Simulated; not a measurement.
# Ga2SbN: optical response

The task, for Ga2SbN: relax the cell, tighten the relaxation for response calculations and compute the optical spectrum.

Method: DFT PBEsol, scalar-relativistic, plane waves, PAW.

## 1. The system as given

It takes space group P3m1 (No. 156, trigonal). The conventional cell has a = 3.561 Å, b = 3.561 Å, c = 5.785 Å, α = 90.00°, β = 90.00°, γ = 120.00°. Ga (site symmetry 3m) has 1 N at 2.17 Å and 3 Sb at 2.18 Å as nearest neighbours. Ga (site symmetry 3m) has 1 Sb at 2.17 Å and 3 N at 2.18 Å as nearest neighbours. Sb (site symmetry 3m) has 4 Ga at 2.17 to 2.18 Å as nearest neighbours. N (site symmetry 3m) is surrounded by 4 Ga at 2.17 to 2.18 Å.

Coordinates:

```cif
data_structure
_symmetry_space_group_name_H-M 'P3m1'
_symmetry_Int_Tables_number 156
_cell_length_a 3.5610
_cell_length_b 3.5610
_cell_length_c 5.7850
_cell_angle_alpha 90.000
_cell_angle_beta 90.000
_cell_angle_gamma 120.000
_cell_volume 63.53
loop_
_atom_site_label
_atom_site_type_symbol
_atom_site_symmetry_multiplicity
_atom_site_Wyckoff_symbol
_atom_site_fract_x
_atom_site_fract_y
_atom_site_fract_z
_atom_site_occupancy
Ga1 Ga 1 b 0.33333 0.66667 0.00000 1
Ga2 Ga 1 c 0.66667 0.33333 0.50000 1
Sb1 Sb 1 c 0.66667 0.33333 0.87500 1
N1 N 1 b 0.33333 0.66667 0.37500 1
```

The cell was made up by rule, so the compound may not exist in this form.

## 2. Quick check of gap, pressure and forces

Input file input.yaml:

```yaml
crystal:
  lattice:
    - [3.5610392674, 0.0, 0.0]
    - [-1.7805196337, 3.0839504694, 0.0]
    - [0.0, 0.0, 5.7850096916]
  atoms:
    - { symbol: Ga, position: [0.3333333333, 0.6666666667, 0.0] }
    - { symbol: Ga, position: [0.6666666667, 0.3333333333, 0.5] }
    - { symbol: Sb, position: [0.6666666667, 0.3333333333, 0.875] }
    - { symbol: "N", position: [0.3333333333, 0.6666666667, 0.375] }
basis:
  ecutwfc: 420
kpoints:
  mp_grid: { grid: [6, 6, 4] }
hamiltonian:
  xc: pbesol
scf:
  occupations: { method: gaussian, width: 0.1 }
output:
  forces: true
  stress: true
  eigenvalues: true
```

Run with:

```bash
$ dft run input.yaml --threads 2 --pin off --max-ram 6144MiB --backend cpu --events-out ev --progress --plain --runs-dir out
```

Output (excerpt; [...] marks lines left out):

```text
[...]
SCF converged after 8 iterations
Free energy (F): -14268.018867 eV
[...]
E sigma→0 (E₀):  -14268.018428 eV
Entropy (-TS):   -0.000879 eV (-0.220 meV/atom)
Fermi energy:    12.258649 eV
[...]
--- Forces (eV/Å), atoms counted from 1 ---
  atom   1  Ga     0.00000000    -0.00000000     7.75308204
  atom   2  Ga     0.00000000     0.00000000    -8.33441145
  atom   3  Sb     0.00000000     0.00000000     0.81631138
  atom   4  N      0.00000000     0.00000000    -0.23509109
[...]
--- Stress (GPa, compression-positive) ---
       42.509051       0.000000       0.000000
        0.000000      42.509051      -0.000000
       -0.000000       0.000000      40.608509
  P = ⅓ Tr σ = 41.8755 GPa (418.755 kbar)
--- Band table (eV; the first three rows and the last of 24) ---
[...]
```

Run time: 3.7 s. Hardware: 2 threads of Intel Xeon Platinum 8259CL at 2.50GHz (Skylake/Cascade Lake), shared host; peak memory 0.39 GiB.

From the probe: pressure 41.9 GPa, largest force 8.33 eV/Å, gap on this mesh none (metal). Stress or forces are large, so a loose relaxation on a coarse mesh comes first.

## 3. Rough relaxation on the coarse mesh

input.yaml, as its differences from that of step 2:

```diff
@@ -22 +22,6 @@
   eigenvalues: true
+relax:
+  adjacent_minimum: "off"
+  f_tol: 0.05
+  max_steps: 80
+  cell: { stress_tol: 0.5 }
```

Run with:

```bash
$ dft run input.yaml --threads 2 --pin off --max-ram 6144MiB --backend cpu --events-out ev --progress --plain --runs-dir out
```

Output:

```text
Warning: RAYON_NUM_THREADS=2 ignored (pool sized by the plan → 2); use --threads N
Engine: dft, x86_64-unknown-linux-gnu
Pseudopotentials: kind: paw
Pseudopotential: Ga, paw, valence charge 13, recommended cutoff 420 eV (normal), Ga.paw
Pseudopotential: Sb, paw, valence charge 15, recommended cutoff 420 eV (normal), Sb.paw
Pseudopotential: N, paw, valence charge 5, recommended cutoff 420 eV (normal), N.paw
Functional definition: PBEsol
  exchange = pbesol_x
  correlation = pbesol_c
Crystal: 4 atoms, lattice volume = 63.531 Å³
Basis set: ecut = 420 eV, 1237 PW (Γ), exchange–correlation on 48×48×80 points (8 copies of the dense FFT grid, shifted against one another)
Bands: 28, of which v1, the nominal top of the filled ones, is band 23 counted from 1 (22 counted from 0)
Symmetry: 6 space group operations
Space group: P3m1 (ITA 156), of the structure as read, at distance tolerance 4.0e-5 Å
k-points: 24 of 144 (time reversal used)
Non-local potential: Ga, projectors of the file, l = 0: 2, l = 1: 2, l = 2: 3, l = 3: 1
Non-local potential: Sb, projectors of the file, l = 0: 2, l = 1: 2, l = 2: 2, l = 3: 2
Non-local potential: N, projectors of the file, l = 0: 2, l = 1: 2, l = 2: 1
PAW form: soft (Blöchl's): semilocal exchange-correlation on the pseudo side does not see the compensation charge
PAW frozen core: Ga, regenerated for the run's functional, and the local potential with it (the file was generated under x = pbe(κ = 0.804, μ = 0.2195149727645171), c = pbe(β = 0.06672455060314922))
PAW frozen core: Sb, regenerated for the run's functional, and the local potential with it (the file was generated under x = pbe(κ = 0.804, μ = 0.2195149727645171), c = pbe(β = 0.06672455060314922))
PAW frozen core: N, regenerated for the run's functional, and the local potential with it (the file was generated under x = pbe(κ = 0.804, μ = 0.2195149727645171), c = pbe(β = 0.06672455060314922))
PAW one-centre angular grid: Ga, 590 points (default); XC on 64 Gauss nodes
PAW one-centre angular grid: Sb, 590 points (default); XC on 64 Gauss nodes
PAW one-centre angular grid: N, 110 points (default); XC on 64 Gauss nodes
Initial density: superposition of atomic densities (neutral atoms: chi_scale 0, normalization atom), corrected by the library's trained network
Initial wavefunctions: pseudopotential atomic-orbital guess
Functional: x = pbesol(κ = 0.804, μ = 0.12345679012345678), c = pbesol(β = 0.046)
SCF iter   1: F=—  HF=-14268.047793 eV  |F-HF|=—  |Δ(HF+E_count)|=         —  Δρ=1.21e-2  dr2=1.23e-1  ethr=1.77e-3  ⟨swp⟩=6.0  Hψ=2949  notcnv=0
preconditioner: auto → Resta (q_TF=auto, 2.585 Å⁻¹)  ε∞=3.6  [insulator: Δε(μ)=0.354 eV  Ē_g=19.516 eV  σ=0.100 eV  W_gap=0.51  n_scr=22 (ndim 8)  ℏωp=31.6 eV  f_vac=0.024  D(μ)=0.16/eV (n_scr^D=0)  ε∞_Penn≈3.6]
SCF iter   2: F=—  HF=-14268.022082 eV  |F-HF|=—  |Δ(HF+E_count)|=   2.57e-2  Δρ=4.31e-3  dr2=1.14e-2  ethr=2.68e-4  ⟨swp⟩=2.0  Hψ=1113  notcnv=0  defer=18
SCF iter   3: F=—  HF=-14268.019471 eV  |F-HF|=—  |Δ(HF+E_count)|=   2.61e-3  Δρ=1.33e-3  dr2=1.81e-3  ethr=2.48e-5  ⟨swp⟩=2.0  Hψ=829  notcnv=0  defer=18
SCF iter   4: F=—  HF=-14268.018940 eV  |F-HF|=—  |Δ(HF+E_count)|=   5.31e-4  Δρ=4.93e-4  dr2=1.70e-4  ethr=3.93e-6  ⟨swp⟩=2.0  Hψ=971  notcnv=0  defer=18
SCF iter   5: F=—  HF=-14268.018856 eV  |F-HF|=—  |Δ(HF+E_count)|=   8.42e-5  Δρ=1.41e-4  dr2=1.32e-5  ethr=3.69e-7  ⟨swp⟩=2.0  Hψ=1084  notcnv=0  defer=18
SCF iter   6: F=—  HF=-14268.018867 eV  |F-HF|=—  |Δ(HF+E_count)|=   1.15e-5  Δρ=3.71e-5  dr2=1.03e-6  ethr=2.88e-8  ⟨swp⟩=2.0  Hψ=1009  notcnv=0  defer=18
SCF iter   7: F=—  HF=-14268.018867 eV  |F-HF|=—  |Δ(HF+E_count)|=   1.52e-7  Δρ=1.31e-5  dr2=1.05e-7  ethr=2.17e-10  ⟨swp⟩=9.6  Hψ=3585  notcnv=0
SCF iter   8: F=-14268.018867 eV  HF=-14268.018867 eV  |F-HF|=4.29e-8  |Δ(HF+E_count)|=   1.51e-8  Δρ=6.02e-6  dr2=2.09e-8  ethr=2.17e-10  ⟨swp⟩=5.5  Hψ=2832  notcnv=0
SCF 1 converged in 8 iterations: F = -14268.018867 eV  dr2 = 2.09e-8
relax step   1: F+E_penalty+E_count = -14268.01886738 eV  Δ(F+E_penalty+E_count) = +0.000e0 eV  max|allowed force component| = 8.334e0 eV/Å  Δτ_max = 0.0000 Å  P = +41.876 GPa  Ω = 63.531 Å³  (8 SCF iters, dr2 threshold 1.00e-7 eV, accepted)
Crystal: 4 atoms, lattice volume = 69.467 Å³
Basis set: ecut = 420 eV, 1387 PW (Γ), exchange–correlation on 48×48×80 points (8 copies of the dense FFT grid, shifted against one another)
Initial density: handed on by an earlier stage of this run
Initial wavefunctions: those handed on with the density
iter 1 solved again at ethr=6.68e-4 eV; its pass at ethr=3.10e-3 eV (dr2=3.07e-1 eV) is discarded
SCF iter   1: F=—  HF=-14271.208499 eV  |F-HF|=—  |Δ(HF+E_count)|=         —  Δρ=2.32e-2  dr2=3.06e-1  ethr=6.68e-4  ⟨swp⟩=1.0  Hψ=4135  notcnv=0
preconditioner: auto → Resta (q_TF=auto, 2.547 Å⁻¹)  ε∞=3.5  [insulator: Δε(μ)=0.322 eV  Ē_g=19.010 eV  σ=0.100 eV  W_gap=0.85  n_scr=22 (ndim 8)  ℏωp=30.2 eV  f_vac=0.041  D(μ)=0.33/eV (n_scr^D=0)  ε∞_Penn≈3.5]
SCF iter   2: F=—  HF=-14271.145087 eV  |F-HF|=—  |Δ(HF+E_count)|=   6.34e-2  Δρ=1.00e-2  dr2=3.77e-2  ethr=6.65e-4  ⟨swp⟩=3.8  Hψ=1318  notcnv=0
SCF iter   3: F=—  HF=-14271.139212 eV  |F-HF|=—  |Δ(HF+E_count)|=   5.87e-3  Δρ=4.37e-3  dr2=9.75e-3  ethr=8.20e-5  ⟨swp⟩=2.0  Hψ=1232  notcnv=0  defer=2
SCF iter   4: F=—  HF=-14271.138324 eV  |F-HF|=—  |Δ(HF+E_count)|=   8.88e-4  Δρ=1.15e-3  dr2=1.09e-3  ethr=2.12e-5  ⟨swp⟩=2.6  Hψ=1106  notcnv=0  defer=2
SCF iter   5: F=—  HF=-14271.138612 eV  |F-HF|=—  |Δ(HF+E_count)|=   2.88e-4  Δρ=5.70e-4  dr2=2.00e-4  ethr=2.37e-6  ⟨swp⟩=2.1  Hψ=1054  notcnv=0  defer=2
SCF iter   6: F=—  HF=-14271.138621 eV  |F-HF|=—  |Δ(HF+E_count)|=   8.92e-6  Δρ=1.60e-4  dr2=2.79e-5  ethr=4.35e-7  ⟨swp⟩=2.0  Hψ=1092  notcnv=0  defer=2
SCF iter   7: F=—  HF=-14271.138621 eV  |F-HF|=—  |Δ(HF+E_count)|=   4.80e-7  Δρ=5.32e-5  dr2=2.78e-6  ethr=6.07e-8  ⟨swp⟩=2.0  Hψ=1088  notcnv=0  defer=2
SCF iter   8: F=—  HF=-14271.138624 eV  |F-HF|=—  |Δ(HF+E_count)|=   2.51e-6  Δρ=2.74e-5  dr2=4.58e-7  ethr=6.04e-9  ⟨swp⟩=2.0  Hψ=1090  notcnv=0  defer=2
SCF iter   9: F=-14271.138624 eV  HF=-14271.138624 eV  |F-HF|=4.31e-8  |Δ(HF+E_count)|=   2.06e-8  Δρ=1.03e-5  dr2=6.21e-8  ethr=8.70e-10  ⟨swp⟩=7.7  Hψ=3528  notcnv=0
SCF 2 converged in 9 iterations: F = -14271.138624 eV  dr2 = 6.21e-8
relax step   2: F+E_penalty+E_count = -14271.13862389 eV  Δ(F+E_penalty+E_count) = -3.120e0 eV  max|allowed force component| = 4.223e0 eV/Å  Δτ_max = 0.1949 Å  P = +14.973 GPa  Ω = 69.467 Å³  energy of the carried Pulay correction = -7.682e-3 eV  (9 SCF iters, dr2 threshold 4.00e-7 eV, accepted)
Crystal: 4 atoms, lattice volume = 72.253 Å³
Basis set: ecut = 420 eV, 1401 PW (Γ), exchange–correlation on 48×48×80 points (8 copies of the dense FFT grid, shifted against one another)
iter 1 solved again at ethr=7.09e-4 eV; its pass at ethr=3.10e-3 eV (dr2=3.26e-1 eV) is discarded
SCF iter   1: F=—  HF=-14272.156767 eV  |F-HF|=—  |Δ(HF+E_count)|=         —  Δρ=1.97e-2  dr2=3.24e-1  ethr=7.09e-4  ⟨swp⟩=1.0  Hψ=3842  notcnv=0
preconditioner: auto → LDOS  [metal: Δε(μ)=0.089 eV  Ē_g=18.563 eV  σ=0.100 eV  W_gap=0.43  n_scr=22 (ndim 8)  ℏωp=29.6 eV  f_vac=0.029  D(μ)=1.10/eV (n_scr^D=2)  β→1.0]
SCF iter   2: F=—  HF=-14272.131926 eV  |F-HF|=—  |Δ(HF+E_count)|=   2.48e-2  Δρ=1.06e-2  dr2=1.53e-1  ethr=7.04e-4  ⟨swp⟩=3.3  Hψ=1347  notcnv=0
SCF iter   3: F=—  HF=-14272.101825 eV  |F-HF|=—  |Δ(HF+E_count)|=   3.01e-2  Δρ=2.19e-3  dr2=7.16e-3  ethr=3.33e-4  ⟨swp⟩=2.5  Hψ=1349  notcnv=0  defer=17
SCF iter   4: F=—  HF=-14272.100467 eV  |F-HF|=—  |Δ(HF+E_count)|=   1.36e-3  Δρ=9.01e-4  dr2=9.01e-4  ethr=1.56e-5  ⟨swp⟩=2.0  Hψ=1066  notcnv=0  defer=17
SCF iter   5: F=—  HF=-14272.100212 eV  |F-HF|=—  |Δ(HF+E_count)|=   2.54e-4  Δρ=2.84e-4  dr2=6.84e-5  ethr=1.96e-6  ⟨swp⟩=2.0  Hψ=1087  notcnv=0  defer=17
SCF iter   6: F=—  HF=-14272.100171 eV  |F-HF|=—  |Δ(HF+E_count)|=   4.13e-5  Δρ=9.07e-5  dr2=1.13e-5  ethr=1.49e-7  ⟨swp⟩=2.0  Hψ=1070  notcnv=0  defer=17
SCF iter   7: F=—  HF=-14272.100169 eV  |F-HF|=—  |Δ(HF+E_count)|=   1.49e-6  Δρ=2.26e-5  dr2=5.47e-7  ethr=2.46e-8  ⟨swp⟩=3.0  Hψ=1224  notcnv=0  defer=17
SCF iter   8: F=-14272.100169 eV  HF=-14272.100169 eV  |F-HF|=5.49e-8  |Δ(HF+E_count)|=   5.93e-8  Δρ=1.06e-5  dr2=6.16e-8  ethr=8.70e-10  ⟨swp⟩=9.0  Hψ=3668  notcnv=0
SCF 3 converged in 8 iterations: F = -14272.100169 eV  dr2 = 6.16e-8
relax step   3: F+E_penalty+E_count = -14272.10016935 eV  Δ(F+E_penalty+E_count) = -9.615e-1 eV  max|allowed force component| = 1.044e0 eV/Å  Δτ_max = 0.1947 Å  P = +5.412 GPa  Ω = 72.253 Å³  energy of the carried Pulay correction = -1.106e-2 eV  (8 SCF iters, dr2 threshold 4.00e-7 eV, accepted)
[... 12 lines left out ...]
relax step   4: F+E_penalty+E_count = -14272.28014265 eV  Δ(F+E_penalty+E_count) = -1.800e-1 eV  max|allowed force component| = 8.697e-1 eV/Å  Δτ_max = 0.1062 Å  P = +1.480 GPa  Ω = 73.592 Å³  energy of the carried Pulay correction = -1.263e-2 eV  (7 SCF iters, dr2 threshold 4.00e-7 eV, accepted)
[... 11 lines left out ...]
relax step   5: F+E_penalty+E_count = -14272.30173901 eV  Δ(F+E_penalty+E_count) = -2.160e-2 eV  max|allowed force component| = 5.130e-1 eV/Å  Δτ_max = 0.0303 Å  P = -0.191 GPa  Ω = 75.307 Å³  energy of the carried Pulay correction = -1.460e-2 eV  (6 SCF iters, dr2 threshold 4.00e-7 eV, accepted)
[... 10 lines left out ...]
relax step   6: F+E_penalty+E_count = -14272.31127537 eV  Δ(F+E_penalty+E_count) = -9.536e-3 eV  max|allowed force component| = 1.142e-1 eV/Å  Δτ_max = 0.0105 Å  P = -0.097 GPa  Ω = 75.057 Å³  energy of the carried Pulay correction = -1.432e-2 eV  (5 SCF iters, dr2 threshold 4.00e-7 eV, accepted)
[... 9 lines left out ...]
relax step   7: F+E_penalty+E_count = -14272.31290600 eV  Δ(F+E_penalty+E_count) = -1.631e-3 eV  max|allowed force component| = 2.367e-2 eV/Å  Δτ_max = 0.0021 Å  P = +0.005 GPa  Ω = 74.779 Å³  energy of the carried Pulay correction = -1.400e-2 eV  (5 SCF iters, dr2 threshold 4.00e-7 eV, accepted)
[... 12 lines left out ...]
relax step   8: F+E_penalty+E_count = -14272.35064431 eV  Δ(F+E_penalty+E_count) = -3.774e-2 eV  max|allowed force component| = 4.316e-2 eV/Å  Δτ_max = 0.0000 Å  P = +0.636 GPa  Ω = 74.779 Å³  stress off target by 1.22e0 GPa  SCF on the basis re-selected at this cell (its energy is not comparable with the rows above)  (7 SCF iters)
[... 11 lines left out ...]
relax step   9: F+E_penalty+E_count = -14272.35191842 eV  Δ(F+E_penalty+E_count) = -1.274e-3 eV  max|allowed force component| = 1.129e-2 eV/Å  Δτ_max = 0.0026 Å  P = +0.092 GPa  Ω = 75.232 Å³  energy of the carried Pulay correction = -4.992e-4 eV  (5 SCF iters, dr2 threshold 4.00e-7 eV, accepted)
iter 1 solved again at ethr=2.40e-7 eV; its pass at ethr=3.10e-3 eV (dr2=1.11e-4 eV) is discarded
SCF iter   1: F=—  HF=-14272.352335 eV  |F-HF|=—  |Δ(HF+E_count)|=         —  Δρ=1.48e-4  dr2=4.91e-7  ethr=2.40e-7  ⟨swp⟩=2.3  Hψ=4576  notcnv=0
preconditioner: auto → LDOS  [insulator: Δε(μ)=0.327 eV  Ē_g=18.264 eV  σ=0.100 eV  W_gap=0.61  n_scr=22 (ndim 8)  ℏωp=29.0 eV  f_vac=0.014  D(μ)=1.19/eV (n_scr^D=2)  ε∞_Penn≈3.5  β→1.0]
SCF iter   2: F=—  HF=-14272.352392 eV  |F-HF|=—  |Δ(HF+E_count)|=   5.71e-5  Δρ=2.05e-5  dr2=2.22e-7  ethr=1.07e-9  ⟨swp⟩=2.5  Hψ=1223  notcnv=0
SCF iter   3: F=—  HF=-14272.352391 eV  |F-HF|=—  |Δ(HF+E_count)|=   3.68e-7  Δρ=1.16e-5  dr2=3.08e-8  ethr=4.83e-10  ⟨swp⟩=2.0  Hψ=1102  notcnv=0
SCF iter   4: F=-14272.352391 eV  HF=-14272.352391 eV  |F-HF|=1.01e-8  |Δ(HF+E_count)|=   1.86e-7  Δρ=2.66e-6  dr2=2.24e-9  ethr=8.70e-12  ⟨swp⟩=3.2  Hψ=2830  notcnv=0
SCF 10 converged in 4 iterations: F = -14272.352391 eV  dr2 = 2.24e-9
relax step  10: F+E_penalty+E_count = -14272.35239147 eV  Δ(F+E_penalty+E_count) = -4.730e-4 eV  max|allowed force component| = 1.130e-2 eV/Å  Δτ_max = 0.0000 Å  P = +0.091 GPa  Ω = 75.232 Å³  stress off target by 2.22e-1 GPa  SCF on the basis re-selected at this cell (its energy is not comparable with the rows above)  (4 SCF iters)
basis re-selected at this cell: Δ(F+E_penalty+E_count) = -4.730e-4 eV, ΔP = -0.001 GPa vs the last step (what re-selecting the basis moved, of the pressure what is left beyond the Pulay correction that the steps carried, after the strain that the cell walked since its last selection, with what the two solves' SCF thresholds leave and, on support functions, any second-order correction that the steps lacked; it is no measure of the basis error at this ecutwfc). This SCF's stress stands 2.22e-1 GPa from its target on what of the cell is left free (relax.cell.stress_tol is 5.00e-1 GPa) and its largest allowed force component is 1.13e-2 eV/Å (relax.f_tol is 5.00e-2 eV/Å): within both
SCF converged after 4 iterations
Free energy (F): -14272.352391 eV
Harris-Foulkes:  -14272.352391 eV  (|F-HF|=1.01e-8)
Internal energy: -14272.346457 eV  (E = F + TS)
E sigma→0 (E₀):  -14272.349424 eV
Entropy (-TS):   -0.005935 eV (-1.484 meV/atom)
Fermi energy:    9.767643 eV
--- Per-component energies (eV) ---
  E_band       = -249.891023
  E_kinetic    = 566.414373
  E_local      = -5718.563829  (includes V_loc(G=0)·N_el)
  E_nonlocal   = 1264.801148
  E_hartree    = 2632.616400
  E_xc         = -333.102260
  E_vxc        = -287.680523  (∫ρ·V_xc dr)
  E_paw        = -8523.320329  (= ΣΔE_a)
  E_vpaw       = -1340.096252  (= ΣTr[D̂ρ^β])
  E_aug_tail   = -0.000147  (compensation charges beyond the density's cutoff)
  E_ewald      = -4163.277724
  E_core_change = 2.085911  (= ΣΔE_core)
  E_smearing   = -0.005935  (= −TS)
  E_closure    = -0.000000  (closes the sum)
  Σ components = -14272.352391   (vs F -14272.352391, Δ=0.00e0)
--- Forces (eV/Å), atoms counted from 1 ---
  atom   1  Ga     0.00000000    -0.00000000     0.00130258
  atom   2  Ga    -0.00000000     0.00000000    -0.00264338
  atom   3  Sb    -0.00000000     0.00000000     0.01129887
  atom   4  N     -0.00000000     0.00000000    -0.00995854
  max |Σ_I F_I| component: 4.71e-7 eV/Å
--- Stress (GPa, compression-positive) ---
        0.026149      -0.000000      -0.000000
       -0.000000       0.026149      -0.000000
       -0.000000      -0.000000       0.221604
  P = ⅓ Tr σ = 0.0913 GPa (0.913 kbar)
--- Band table (eV; the first three rows and the last of 24) ---
  k-point 0: bands = ["-19.1500", "-19.1500", "-19.1444", "-19.1188", "-19.1188", "-6.7819", "-5.8432", "-5.8432", "-5.8041", "-5.7784", "-5.7784", "-5.5483", "-5.5483", "-5.4526", "-5.4526", "-4.9658", "-2.1847", "1.8563", "6.6480", "6.6480", "7.2720", "7.5490", "11.4885", "11.4885", "12.8430", "14.5396", "14.5396", "15.2244"]
  k-point 1: bands = ["-19.1500", "-19.1500", "-19.1443", "-19.1188", "-19.1188", "-6.7766", "-5.8430", "-5.8430", "-5.7915", "-5.7788", "-5.7788", "-5.5478", "-5.5478", "-5.4529", "-5.4529", "-4.9488", "-2.3835", "2.4967", "5.7697", "6.6578", "6.6578", "8.5853", "11.4415", "11.4415", "12.4700", "14.6930", "14.6930", "14.7627"]
  k-point 2: bands = ["-19.1500", "-19.1500", "-19.1443", "-19.1188", "-19.1188", "-6.7713", "-5.8427", "-5.8427", "-5.7793", "-5.7793", "-5.7786", "-5.5473", "-5.5473", "-5.4532", "-5.4532", "-4.9298", "-2.5627", "3.8800", "4.1068", "6.6677", "6.6677", "9.0364", "11.3953", "11.3953", "12.1066", "14.8742", "15.0150", "15.0150"]
  k-point 23: bands = ["-19.1518", "-19.1476", "-19.1232", "-19.1108", "-19.1107", "-6.6590", "-5.8674", "-5.8370", "-5.7991", "-5.7336", "-5.6069", "-5.5894", "-5.5207", "-5.4914", "-5.4845", "-4.0060", "0.7456", "2.1274", "2.8986", "4.2140", "5.6783", "6.1487", "7.8438", "10.7963", "11.2189", "11.9373", "13.2740", "14.5842"]
--- Relaxed structure (8 steps of the walk, 8 accepted, 2 SCFs on fresh bases) ---
  F+E_penalty+E_count = -14272.35239147 eV   max|allowed force component| = 1.130e-2 eV/Å   (the final SCF, on the basis selected at the relaxed cell)
  cell:  # Å, volume = 75.2319 Å³
    - [3.634253387948536, 6.302206018308246e-34, -2.2917112793848164e-34]
    - [-1.817126693974268, 3.1473557577530946, -1.4671281822375835e-32]
    - [-3.7229502305827835e-34, -2.7735979217841735e-32, 6.577199990852791]
  atoms:
    - { symbol: Ga, position: [0.3333333333333333, 0.6666666666666667, 0.08026285909256886] }
    - { symbol: Ga, position: [0.6666666666666667, 0.33333333333333337, 0.43967623411259604] }
    - { symbol: Sb, position: [0.6666666666666667, 0.33333333333333337, 0.8555319807268519] }
    - { symbol: N, position: [0.3333333333333333, 0.6666666666666667, 0.37452892606798355] }
```

Wall time 36 s (2 threads of Intel Xeon Platinum 8259CL at 2.50GHz (Skylake/Cascade Lake), shared host); peak memory 0.43 GiB.

Step by step:

```csv
step,E - E(step 1) (eV/cell),largest force component (eV/Å),pressure (GPa),volume (Å³)
1,0.0000,8.3344,41.88,63.53
2,-3.1198,4.2226,14.97,69.47
3,-4.0813,1.0441,5.41,72.25
4,-4.2613,0.8697,1.48,73.59
5,-4.2829,0.5130,-0.19,75.31
6,-4.2924,0.1142,-0.10,75.06
7,-4.2940,0.0237,0.01,74.78
8,-4.3318,0.0432,0.64,74.78
9,-4.3331,0.0113,0.09,75.23
10,-4.3335,0.0113,0.09,75.23
```

Step 1 is the start. Steps 8, 10 each repeat the geometry before them on a plane-wave basis chosen anew, so the energy can jump there without any move.

|  | before | after | change |
| --- | --- | --- | --- |
| a (Å) | 3.561 | 3.634 | +2.1 % |
| b (Å) | 3.561 | 3.634 | +2.1 % |
| c (Å) | 5.785 | 6.577 | +13.7 % |
| volume (Å³/atom) | 15.88 | 18.81 | +18.4 % |
| shortest distance (Å) | 2.169 | 1.935 | -10.8 % |
| space group (0.01 Å) | P3m1 | P3m1 | same |

Forces and stress were held to the start's 6 operations: a distortion of lower symmetry was not tested.

(Part 1 of 4 ends here.)
